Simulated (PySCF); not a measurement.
# NaHg: basis, grid and Hamiltonian, part 3 of 3

PySCF 2.14.0; each run moves one setting of the base script, with the edits that it forces. Earlier steps stand in the parts before.

## Step 5: Def2-svpd

Edit 3 changes basis set: def2-svp → def2-svpd.

input.py

```python
from pyscf import gto, scf, mcscf

mol = gto.M(
    atom='Na 0 0 0; Hg 0 0 2.803',
    basis='def2-svpd',
    ecp={'Hg': 'def2-svpd'},
    charge=0,
    spin=1,
    verbose=4,
)
mf = scf.ROHF(mol)
mf.kernel()
mc = mcscf.CASSCF(mf, 5, 5)
mc.kernel()
mc.analyze()
mf.dip_moment()
print('orbital energies (hartree):', mf.mo_energy[..., max(0, mol.nelec[1]-3):mol.nelec[0]+3].round(4))
```

On the command line:

```bash
$ OMP_NUM_THREADS=1 python input.py
```

Standard output:

```text
[... 14 set-up lines left out, the same as in an earlier log ...]
number of shells = 21
number of NR pGTOs = 96
number of NR cGTOs = 53
basis = def2-svpd
ecp = {'Hg': 'def2-svpd'}
[... 17 set-up lines left out, the same as in an earlier log ...]
init E= -302.14651424767
  HOMO = -0.42407310443585  LUMO = -0.388445758068725  gap/eV = 0.96947
cycle= 1 E= -313.82493450038  delta_E= -11.7  |g|= 1.42  |ddm|= 11.3
  HOMO = -0.0159294127107888  LUMO = 0.0232858719099592  gap/eV = 1.06710
cycle= 2 E= -314.081605824254  delta_E= -0.257  |g|= 1.07  |ddm|= 3.11
  HOMO = -0.0352721073902913  LUMO = 0.0229797374856918  gap/eV = 1.58511
cycle= 3 E= -314.323786501691  delta_E= -0.242  |g|= 0.0594  |ddm|= 1.11
  HOMO = -0.0650311641528702  LUMO = 0.0182698483529842  gap/eV = 2.26674
cycle= 4 E= -314.328027137681  delta_E= -0.00424  |g|= 0.0252  |ddm|= 0.404
  HOMO = -0.0629541799340672  LUMO = 0.0218856090782504  gap/eV = 2.30861
cycle= 5 E= -314.328671908777  delta_E= -0.000645  |g|= 0.0134  |ddm|= 0.129
  HOMO = -0.0613013525860495  LUMO = 0.0239897155559416  gap/eV = 2.32089
cycle= 6 E= -314.328876391268  delta_E= -0.000204  |g|= 0.00364  |ddm|= 0.115
  HOMO = -0.0611216584837067  LUMO = 0.0239603129615469  gap/eV = 2.31520
cycle= 7 E= -314.328891826553  delta_E= -1.54e-05  |g|= 0.00102  |ddm|= 0.0282
  HOMO = -0.0615059727500054  LUMO = 0.0238827826957489  gap/eV = 2.32355
cycle= 8 E= -314.328892492852  delta_E= -6.66e-07  |g|= 0.000144  |ddm|= 0.0024
  HOMO = -0.0614842798582771  LUMO = 0.0239092221464112  gap/eV = 2.32368
cycle= 9 E= -314.328892528719  delta_E= -3.59e-08  |g|= 3.03e-05  |ddm|= 0.000798
  HOMO = -0.0614919951579864  LUMO = 0.0239120722324685  gap/eV = 2.32396
cycle= 10 E= -314.32889253112  delta_E= -2.4e-09  |g|= 6.25e-06  |ddm|= 0.000261
  HOMO = -0.0614928616990511  LUMO = 0.0239127273730619  gap/eV = 2.32400
cycle= 11 E= -314.328892531263  delta_E= -1.43e-10  |g|= 1.53e-06  |ddm|= 5.89e-05
  HOMO = -0.0614937420212769  LUMO = 0.0239127167184677  gap/eV = 2.32403
Extra cycle  E= -314.32889253127  delta_E= -6.48e-12  |g|= 7.72e-07  |ddm|= 7.87e-06
converged SCF energy = -314.32889253127

******** <class 'pyscf.mcscf.mc1step.CASSCF'> ********
CAS (3e+2e, 5o), ncore = 13, nvir = 35
max_cycle_macro = 50
max_cycle_micro = 4
conv_tol = 1e-07
conv_tol_grad = None
orbital rotation max_stepsize = 0.02
orbital rotation threshold for CI restart = 0.01
augmented hessian ah_max_cycle = 30
augmented hessian ah_conv_tol = 1e-12
augmented hessian ah_linear dependence = 1e-14
augmented hessian ah_level shift = 1e-08
augmented hessian ah_start_tol = 2.5
augmented hessian ah_start_cycle = 3
augmented hessian ah_grad_trust_region = 3
kf_trust_region = 3
kf_interval = 4
ci_response_space = 4
ci_grad_trust_region = 3
with_dep4 0
natorb = False
canonicalization = True
sorting_mo_energy = False
ao2mo_level = 2
internal_rotation = False
******** <class 'pyscf.fci.direct_spin1.FCISolver'> ********
max. cycles = 50
conv_tol = 1e-08
davidson only = False
linear dependence = 1e-12
level shift = 0.001
max iter space = 12
nroots = 1
pspace_size = 400
spin = None
CASCI E = -314.329661816472  S^2 = 0.7500000
Set conv_tol_grad to 0.000316228
macro iter   1 ( 21 JK    4 micro), CASSCF E = -314.336314844498  dE = -6.65302803e-03  S^2 = 0.7500000
               |grad[o]|=0.00252  |grad[c]|=0.0158  |ddm|=0.0159  |maxRot[o]|=0.303
macro iter   2 ( 21 JK    4 micro), CASSCF E = -314.348777106725  dE = -1.24622622e-02  S^2 = 0.7500000
               |grad[o]|=0.0115  |grad[c]|=0.0183  |ddm|=0.0263  |maxRot[o]|= 0.31
macro iter   3 ( 18 JK    4 micro), CASSCF E = -314.351455443381  dE = -2.67833666e-03  S^2 = 0.7500000
               |grad[o]|=0.0119  |grad[c]|=0.0058  |ddm|=0.00648  |maxRot[o]|=0.194
macro iter   4 (  9 JK    3 micro), CASSCF E = -314.351466769778  dE = -1.13263966e-05  S^2 = 0.7500000
               |grad[o]|=0.00157  |grad[c]|=7.57e-05  |ddm|=0.000509  |maxRot[o]|=0.00682
macro iter   5 (  3 JK    1 micro), CASSCF E = -314.351466773725  dE = -3.94709332e-09  S^2 = 0.7500000
               |grad[o]|=2.87e-05  |grad[c]|=1.61e-05  |ddm|=1.36e-05  |maxRot[o]|=0.000229
1-step CASSCF converged in   5 macro ( 72 JK  16 micro) steps
CASSCF canonicalization
Density matrix diagonal elements [1.99137552 1.95566739 0.99944528 0.02675591 0.02675591]
CASSCF energy = -314.351466773725
CASCI E = -314.351466773725  E(CI) = -5.40386388114268  S^2 = 0.7500000
Natural occ [1.99137552 1.95570387 0.9994088  0.02675591 0.02675591]
Natural orbital (expansion on meta-Lowdin AOs) in CAS space
               #1        #2        #3        #4        #5
0 Na 1s         -0.00000   0.00060   0.00108  -0.00000  -0.00000
0 Na 2s          0.00000   0.00345   0.00923   0.00000   0.00000
0 Na 3s          0.00000   0.22612   0.94486   0.00000   0.00000
0 Na 4s          0.00000   0.01248   0.01407   0.00000   0.00000
0 Na 2px        -0.00000  -0.00000  -0.00000   0.00001  -0.00043
0 Na 2py        -0.00000  -0.00000  -0.00000  -0.00043  -0.00001
0 Na 2pz        -0.00000   0.00086   0.00025   0.00000   0.00000
0 Na 3px        -0.00000  -0.00000   0.00000  -0.00262   0.07848
0 Na 3py        -0.00000  -0.00000  -0.00000   0.07714   0.00257
0 Na 3pz        -0.00000  -0.03466  -0.08733  -0.00000  -0.00000
0 Na 4px         0.00000   0.00000  -0.00000   0.00060  -0.01793
0 Na 4py         0.00000   0.00000  -0.00000  -0.01713  -0.00057
0 Na 4pz         0.00000   0.01409  -0.06584   0.00000   0.00000
0 Na 3dxy        0.04019  -0.00000   0.00000  -0.00000  -0.00000
0 Na 3dyz       -0.00000  -0.00000   0.00000   0.12696   0.00424
0 Na 3dz^2      -0.00000  -0.02975   0.03655  -0.00000  -0.00000
0 Na 3dxz       -0.00000  -0.00000   0.00000  -0.00430   0.12894
0 Na 3dx2-y2     0.00220  -0.00000  -0.00000  -0.00000   0.00000
1 Hg 5s          0.00000   0.02668  -0.00673  -0.00000  -0.00000
1 Hg 6s          0.00000   0.93535  -0.24701   0.00000   0.00000
1 Hg 7s          0.00000   0.01873  -0.11021   0.00000   0.00000
1 Hg 8s         -0.00000   0.03752  -0.03683   0.00000   0.00000
1 Hg 9s         -0.00000   0.00021   0.01265   0.00000   0.00000
1 Hg 10s         0.00000  -0.07419  -0.00853  -0.00000  -0.00000
1 Hg 5px        -0.00000  -0.00000  -0.00000   0.00030  -0.00886
1 Hg 5py        -0.00000  -0.00000  -0.00000  -0.00886  -0.00030
1 Hg 5pz         0.00000  -0.00531   0.06483   0.00000   0.00000
1 Hg 6px        -0.00000  -0.00000   0.00000  -0.01314   0.39369
1 Hg 6py        -0.00000  -0.00000   0.00000   0.39273   0.01310
1 Hg 6pz         0.00000   0.00831  -0.04528   0.00000   0.00000
1 Hg 7px         0.00000   0.00000  -0.00000   0.01005  -0.30130
1 Hg 7py        -0.00000   0.00000  -0.00000  -0.30042  -0.01002
1 Hg 7pz        -0.00000   0.00067  -0.00068  -0.00000  -0.00000
1 Hg 8px        -0.00000  -0.00000   0.00000   0.02809  -0.84182
1 Hg 8py        -0.00000  -0.00000   0.00000  -0.84320  -0.02813
1 Hg 8pz         0.00000   0.09376   0.10295  -0.00000  -0.00000
1 Hg 5dxy       -0.00000  -0.21751  -0.04445  -0.00000  -0.00000
1 Hg 5dyz       -0.00000  -0.00000  -0.00000   0.00059  -0.01754
1 Hg 5dz^2      -0.03137   0.00000   0.00000   0.00000  -0.00000
1 Hg 5dxz        0.85889  -0.00000   0.00000   0.00000   0.00000
1 Hg 5dx2-y2    -0.00000  -0.00000  -0.00000  -0.01747  -0.00058
1 Hg 6dxy       -0.00000   0.08581   0.00645   0.00000   0.00000
1 Hg 6dyz       -0.00000  -0.00000   0.00000  -0.00061   0.01840
1 Hg 6dz^2      -0.01876   0.00000   0.00000  -0.00000   0.00000
1 Hg 6dxz        0.50927  -0.00000   0.00000  -0.00000  -0.00000
1 Hg 6dx2-y2     0.00000   0.00000  -0.00000  -0.00717  -0.00024
1 Hg 5f-3       -0.00031  -0.00000  -0.00000   0.00000   0.00000
1 Hg 5f-2        0.00000   0.00000   0.00000   0.08640   0.00288
1 Hg 5f-1        0.00000   0.00162   0.00016   0.00000   0.00000
1 Hg 5f+0       -0.00000  -0.00000   0.00000  -0.00289   0.08651
1 Hg 5f+1        0.00000  -0.00000  -0.00000  -0.00000  -0.00000
1 Hg 5f+2       -0.00000  -0.00000  -0.00000   0.01221  -0.11405
1 Hg 5f+3        0.00000   0.00000   0.00000   0.11405   0.01221
<mo_coeff-mcscf|mo_coeff-hf>  1      1        1.00000000
<mo_coeff-mcscf|mo_coeff-hf>  2      2        0.99999957
<mo_coeff-mcscf|mo_coeff-hf>  3      3        0.99999874
<mo_coeff-mcscf|mo_coeff-hf>  4      4        0.84764862
<mo_coeff-mcscf|mo_coeff-hf>  4      5       -0.53055484
<mo_coeff-mcscf|mo_coeff-hf>  5      4        0.53055484
<mo_coeff-mcscf|mo_coeff-hf>  5      5        0.84764862
<mo_coeff-mcscf|mo_coeff-hf>  6      6        0.99999988
<mo_coeff-mcscf|mo_coeff-hf>  7      7        0.99999354
<mo_coeff-mcscf|mo_coeff-hf>  8      8        0.92045811
<mo_coeff-mcscf|mo_coeff-hf>  9      9        0.92045811
<mo_coeff-mcscf|mo_coeff-hf>  10     12       0.99789808
<mo_coeff-mcscf|mo_coeff-hf>  11     11       0.99789808
<mo_coeff-mcscf|mo_coeff-hf>  12     13       0.99791731
<mo_coeff-mcscf|mo_coeff-hf>  13     10       0.97304393
<mo_coeff-mcscf|mo_coeff-hf>  14     14       0.99790072
<mo_coeff-mcscf|mo_coeff-hf>  15     15       0.97293847
<mo_coeff-mcscf|mo_coeff-hf>  16     16       0.99994992
<mo_coeff-mcscf|mo_coeff-hf>  17     17       0.44884671
<mo_coeff-mcscf|mo_coeff-hf>  17     22       0.66650300
<mo_coeff-mcscf|mo_coeff-hf>  17     33       0.40660454
<mo_coeff-mcscf|mo_coeff-hf>  18     18       0.44884671
<mo_coeff-mcscf|mo_coeff-hf>  18     21       0.66650300
<mo_coeff-mcscf|mo_coeff-hf>  18     34       0.40660454
<mo_coeff-mcscf|mo_coeff-hf>  19     18      -0.80359284
<mo_coeff-mcscf|mo_coeff-hf>  19     21       0.47559029
<mo_coeff-mcscf|mo_coeff-hf>  20     17      -0.80359284
<mo_coeff-mcscf|mo_coeff-hf>  20     22       0.47559029
<mo_coeff-mcscf|mo_coeff-hf>  21     19       0.99956098
<mo_coeff-mcscf|mo_coeff-hf>  22     20       0.99953638
<mo_coeff-mcscf|mo_coeff-hf>  23     23       0.99998843
<mo_coeff-mcscf|mo_coeff-hf>  24     24       0.96206140
<mo_coeff-mcscf|mo_coeff-hf>  25     25       0.96206140
<mo_coeff-mcscf|mo_coeff-hf>  26     26       0.99994958
<mo_coeff-mcscf|mo_coeff-hf>  27     31      -0.48234895
<mo_coeff-mcscf|mo_coeff-hf>  27     34       0.65935070
<mo_coeff-mcscf|mo_coeff-hf>  28     30      -0.48234895
<mo_coeff-mcscf|mo_coeff-hf>  28     33       0.65935070
<mo_coeff-mcscf|mo_coeff-hf>  29     27       0.99996100
<mo_coeff-mcscf|mo_coeff-hf>  30     29       0.98466784
<mo_coeff-mcscf|mo_coeff-hf>  31     28       0.98466695
<mo_coeff-mcscf|mo_coeff-hf>  32     30       0.77786141
<mo_coeff-mcscf|mo_coeff-hf>  32     33       0.55553572
<mo_coeff-mcscf|mo_coeff-hf>  33     31       0.77786141
<mo_coeff-mcscf|mo_coeff-hf>  33     34       0.55553572
<mo_coeff-mcscf|mo_coeff-hf>  34     32       0.99998380
<mo_coeff-mcscf|mo_coeff-hf>  35     35       0.99999204
<mo_coeff-mcscf|mo_coeff-hf>  36     36       0.99703208
<mo_coeff-mcscf|mo_coeff-hf>  37     37       0.99701611
<mo_coeff-mcscf|mo_coeff-hf>  38     38       0.50461203
<mo_coeff-mcscf|mo_coeff-hf>  38     39       0.86284742
<mo_coeff-mcscf|mo_coeff-hf>  39     38       0.86284742
<mo_coeff-mcscf|mo_coeff-hf>  39     39      -0.50461203
<mo_coeff-mcscf|mo_coeff-hf>  40     40       0.99996896
<mo_coeff-mcscf|mo_coeff-hf>  41     43      -0.46484917
<mo_coeff-mcscf|mo_coeff-hf>  41     44       0.57483443
<mo_coeff-mcscf|mo_coeff-hf>  41     48      -0.48613107
<mo_coeff-mcscf|mo_coeff-hf>  42     43       0.57483443
<mo_coeff-mcscf|mo_coeff-hf>  42     44       0.46484917
<mo_coeff-mcscf|mo_coeff-hf>  42     49       0.48613107
<mo_coeff-mcscf|mo_coeff-hf>  43     42       0.98239174
<mo_coeff-mcscf|mo_coeff-hf>  44     41       0.98239174
<mo_coeff-mcscf|mo_coeff-hf>  45     45       0.99992677
<mo_coeff-mcscf|mo_coeff-hf>  46     43       0.40651109
<mo_coeff-mcscf|mo_coeff-hf>  46     46       0.85807917
<mo_coeff-mcscf|mo_coeff-hf>  47     44       0.40651109
<mo_coeff-mcscf|mo_coeff-hf>  47     47       0.85807917
<mo_coeff-mcscf|mo_coeff-hf>  48     48       0.79496919
<mo_coeff-mcscf|mo_coeff-hf>  49     49       0.79496919
<mo_coeff-mcscf|mo_coeff-hf>  50     50       0.99992686
<mo_coeff-mcscf|mo_coeff-hf>  51     51       0.99999881
<mo_coeff-mcscf|mo_coeff-hf>  52     52       1.00000000
<mo_coeff-mcscf|mo_coeff-hf>  53     53       1.00000000
** Largest CI components **
  [alpha occ-orbitals] [beta occ-orbitals]            CI coefficient
  [0 1 2]              [0 1]                          -0.986509146183
 ** Mulliken pop on meta-lowdin orthogonal AOs  **
 ** Mulliken pop  **
pop of  0 Na 1s           1.99999
pop of  0 Na 2s           1.99969
pop of  0 Na 3s           1.01867
pop of  0 Na 4s           0.03653
pop of  0 Na 2px          1.99998
pop of  0 Na 2py          1.99998
pop of  0 Na 2pz          1.99941
pop of  0 Na 3px          0.02683
pop of  0 Na 3py          0.01116
pop of  0 Na 3pz          0.05899
pop of  0 Na 4px          0.01767
pop of  0 Na 4py          0.00859
pop of  0 Na 4pz          0.03725
pop of  0 Na 3dxy         0.00322
pop of  0 Na 3dyz         0.04117
pop of  0 Na 3dz^2        0.06683
pop of  0 Na 3dxz         0.09188
pop of  0 Na 3dx2-y2      0.00707
pop of  1 Hg 5s           1.78110
pop of  1 Hg 6s           1.87538
pop of  1 Hg 7s           0.02063
pop of  1 Hg 8s           0.04611
pop of  1 Hg 9s           0.00116
pop of  1 Hg 10s          0.18519
pop of  1 Hg 5px          1.09332
pop of  1 Hg 5py          1.09332
pop of  1 Hg 5pz          1.10223
pop of  1 Hg 6px          0.43766
pop of  1 Hg 6py          0.43642
pop of  1 Hg 6pz          0.44846
pop of  1 Hg 7px          0.47030
pop of  1 Hg 7py          0.46957
pop of  1 Hg 7pz          0.43739
pop of  1 Hg 8px          0.02737
pop of  1 Hg 8py          0.02197
pop of  1 Hg 8pz          0.08763
pop of  1 Hg 5dxy         1.46919
pop of  1 Hg 5dyz         1.46983
pop of  1 Hg 5dz^2        1.47952
pop of  1 Hg 5dxz         1.47101
pop of  1 Hg 5dx2-y2      1.47929
pop of  1 Hg 6dxy         0.28327
pop of  1 Hg 6dyz         0.39133
pop of  1 Hg 6dz^2        0.51340
pop of  1 Hg 6dxz         0.51716
pop of  1 Hg 6dx2-y2      0.46472
pop of  1 Hg 5f-3         0.00000
pop of  1 Hg 5f-2         0.00020
pop of  1 Hg 5f-1         0.00001
pop of  1 Hg 5f+0         0.00023
pop of  1 Hg 5f+1         0.00000
pop of  1 Hg 5f+2         0.00035
pop of  1 Hg 5f+3         0.00035
 ** Mulliken atomic charges  **
charge of    0Na =     -0.42491
charge of    1Hg =      0.42491
Mulliken spin population analysis on meta-Lowdin AOs:
 ** Mulliken pop on meta-lowdin orthogonal AOs  **
 ** Mulliken pop  **
pop of  0 Na 1s           0.00000
pop of  0 Na 2s           0.00009
pop of  0 Na 3s           0.89534
pop of  0 Na 4s           0.00020
pop of  0 Na 2px         -0.00000
pop of  0 Na 2py         -0.00000
pop of  0 Na 2pz          0.00000
pop of  0 Na 3px          0.00000
pop of  0 Na 3py          0.00000
pop of  0 Na 3pz          0.00767
pop of  0 Na 4px          0.00000
pop of  0 Na 4py          0.00000
pop of  0 Na 4pz          0.00432
pop of  0 Na 3dxy         0.00000
pop of  0 Na 3dyz         0.00000
pop of  0 Na 3dz^2        0.00132
pop of  0 Na 3dxz         0.00000
pop of  0 Na 3dx2-y2      0.00000
pop of  1 Hg 5s           0.00004
pop of  1 Hg 6s           0.05812
pop of  1 Hg 7s           0.01211
pop of  1 Hg 8s           0.00134
pop of  1 Hg 9s           0.00016
pop of  1 Hg 10s          0.00009
pop of  1 Hg 5px          0.00000
pop of  1 Hg 5py          0.00000
pop of  1 Hg 5pz          0.00419
pop of  1 Hg 6px          0.00000
pop of  1 Hg 6py          0.00000
pop of  1 Hg 6pz          0.00204
pop of  1 Hg 7px          0.00000
pop of  1 Hg 7py          0.00000
pop of  1 Hg 7pz          0.00000
pop of  1 Hg 8px          0.00000
pop of  1 Hg 8py          0.00000
pop of  1 Hg 8pz          0.01074
pop of  1 Hg 5dxy         0.00214
pop of  1 Hg 5dyz        -0.00000
pop of  1 Hg 5dz^2        0.00000
pop of  1 Hg 5dxz         0.00003
pop of  1 Hg 5dx2-y2     -0.00000
pop of  1 Hg 6dxy         0.00005
pop of  1 Hg 6dyz         0.00000
pop of  1 Hg 6dz^2        0.00000
pop of  1 Hg 6dxz         0.00001
pop of  1 Hg 6dx2-y2     -0.00000
pop of  1 Hg 5f-3         0.00000
pop of  1 Hg 5f-2         0.00000
pop of  1 Hg 5f-1         0.00000
pop of  1 Hg 5f+0         0.00000
pop of  1 Hg 5f+1         0.00000
pop of  1 Hg 5f+2         0.00000
pop of  1 Hg 5f+3         0.00000
 ** Mulliken atomic charges  **
charge of    0Na =     10.09107
charge of    1Hg =     19.90893
spop of 0 Na 1s         0.00000
spop of 0 Na 2s         0.00009
spop of 0 Na 3s         0.89534
spop of 0 Na 4s         0.00020
spop of 0 Na 2px       -0.00000
spop of 0 Na 2py       -0.00000
spop of 0 Na 2pz        0.00000
spop of 0 Na 3px        0.00000
spop of 0 Na 3py        0.00000
spop of 0 Na 3pz        0.00767
spop of 0 Na 4px        0.00000
spop of 0 Na 4py        0.00000
spop of 0 Na 4pz        0.00432
spop of 0 Na 3dxy       0.00000
spop of 0 Na 3dyz       0.00000
spop of 0 Na 3dz^2      0.00132
spop of 0 Na 3dxz       0.00000
spop of 0 Na 3dx2-y2    0.00000
spop of 1 Hg 5s         0.00004
spop of 1 Hg 6s         0.05812
spop of 1 Hg 7s         0.01211
spop of 1 Hg 8s         0.00134
spop of 1 Hg 9s         0.00016
spop of 1 Hg 10s        0.00009
spop of 1 Hg 5px        0.00000
spop of 1 Hg 5py        0.00000
spop of 1 Hg 5pz        0.00419
spop of 1 Hg 6px        0.00000
spop of 1 Hg 6py        0.00000
spop of 1 Hg 6pz        0.00204
spop of 1 Hg 7px        0.00000
spop of 1 Hg 7py        0.00000
spop of 1 Hg 7pz        0.00000
spop of 1 Hg 8px        0.00000
spop of 1 Hg 8py        0.00000
spop of 1 Hg 8pz        0.01074
spop of 1 Hg 5dxy       0.00214
spop of 1 Hg 5dyz      -0.00000
spop of 1 Hg 5dz^2      0.00000
spop of 1 Hg 5dxz       0.00003
spop of 1 Hg 5dx2-y2   -0.00000
spop of 1 Hg 6dxy       0.00005
spop of 1 Hg 6dyz       0.00000
spop of 1 Hg 6dz^2      0.00000
spop of 1 Hg 6dxz       0.00001
spop of 1 Hg 6dx2-y2   -0.00000
spop of 1 Hg 5f-3       0.00000
spop of 1 Hg 5f-2       0.00000
spop of 1 Hg 5f-1       0.00000
spop of 1 Hg 5f+0       0.00000
spop of 1 Hg 5f+1       0.00000
spop of 1 Hg 5f+2       0.00000
spop of 1 Hg 5f+3       0.00000
Mulliken atomic spins:
spin of  0Na =      0.90893
spin of  1Hg =      0.09107
Dipole moment(X, Y, Z, Debye):  0.00000,  0.00000,  2.21899
orbital energies (hartree): [-0.6281 -0.6281 -0.3605 -0.0615  0.0239  0.0239  0.0559]
```

It took 4.9 s on 1 thread of Arm Neoverse N1, shared host.

Outcome: E(SCF) = -314.328893 Eh, 11 cycles, E(CAS) − E(SCF) = -0.02257 Eh, μ = 2.22 D (of the SCF density).

Natural occupations of the active orbitals: 1.99, 1.96, 1.00, 0.03, 0.03. All lie within 0.1 of a whole number.

## Step 6: Side by side

The summary covers parts 1 to 3.

```tsv
run	E(SCF) (hartree)	from base (eV)	cycles	SCF dipole (D)	functions	after the SCF
base	-314.327835	0	10	2.00	47	CASSCF correlation -0.533 eV
def2-tzvp	-314.392379	-1.7563	11	1.70	75	CASSCF correlation -0.644 eV
lanl2dz	-41.576814	not comparable	10	1.28	26	CASSCF correlation -0.723 eV
def2-svpd	-314.328893	-0.0288	11	2.22	53	CASSCF correlation -0.614 eV
```

Wall time on 1 thread of Arm Neoverse N1, shared host, start-up included: base 4.4 s; def2-tzvp 11 s; lanl2dz 2.6 s; def2-svpd 4.9 s.

What this shows: Of the runs whose energies can be compared, “def2-tzvp” moves the SCF energy most (-1.756 eV). def2-tzvp (75 functions) gives an energy 1.76 eV lower than def2-svp (47). def2-svpd (53 functions) gives an energy 0.03 eV lower than def2-svp (47).
